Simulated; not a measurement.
Run this with the Python package of the program (0.2.0) and show what comes out.

`c2h4bn.xyz`
```text
8

B    -0.44990    1.03480   -0.20050
C     0.55690   -0.07660    0.04460
C    -0.03140   -1.29780    0.13070
N     0.52370   -0.59970    1.27720
H    -0.80940    1.34500   -1.33590
H    -0.90820    1.74510    0.68510
H     1.62610   -0.05330   -0.33960
H    -0.41580   -2.15460   -0.31760
```

The script, `bde_c2h4bn.py`:
```python
'''Cost of removing each kind of hydrogen from C2H4BN, fragments frozen.'''

import dft


def total_energy(molecule, charge=0, unpaired=0):
    calc = molecule.calculation().basis(gaussian='aug-cc-pVDZ').functional('r2scan0')
    if charge:
        calc = calc.charge(charge)
    if unpaired:
        calc = calc.spin('collinear', total=unpaired)
    report = calc.run(threads=1).report
    if report['published_state_doubts']:
        print('  doubts:', report['published_state_doubts'])
    return report['free_energy_ev']

def without(molecule, index):
    rest = dft.Crystal.molecule()
    for i, site in enumerate(molecule.cartesian_sites):
        if i != index:
            rest = rest.atom(site.symbol, site.position_ang)
    return rest

mol = dft.Crystal.molecule_from_extxyz('c2h4bn.xyz')

whole = total_energy(mol, 0)
hydrogen = total_energy(dft.Crystal.molecule().atom('H', (0, 0, 0)), 0, 1)
print(f'E(molecule) = {whole:.5f} eV, E(H) = {hydrogen:.5f} eV')
for index in [5, 6, 7]:
    radical = total_energy(without(mol, index), 0, 1)
    print(f'H{index}: homolysis {96.485332 * (radical + hydrogen - whole):.1f} kJ/mol')
```

Running `python bde_c2h4bn.py` prints:
```text
E(molecule) = -4297.13955 eV, E(H) = -13.58985 eV
H5: homolysis 414.1 kJ/mol
H6: homolysis 287.4 kJ/mol
H7: homolysis 424.1 kJ/mol
```

What to keep in mind:
- Total energies depend on the basis set; only differences at equal settings carry meaning.
- The geometry is a force-field or estimated start, not a minimum of this method, and the basis set is short of its limit. All parts are taken at fixed geometry, without zero-point energy.
- The expectation value of S² is noticeably off S(S+1) in at least one run, so that state is spin-contaminated.
- Timing: 3.2 min on 1 thread of Arm Neoverse N1, on a shared host, peak memory 0.44 GiB.
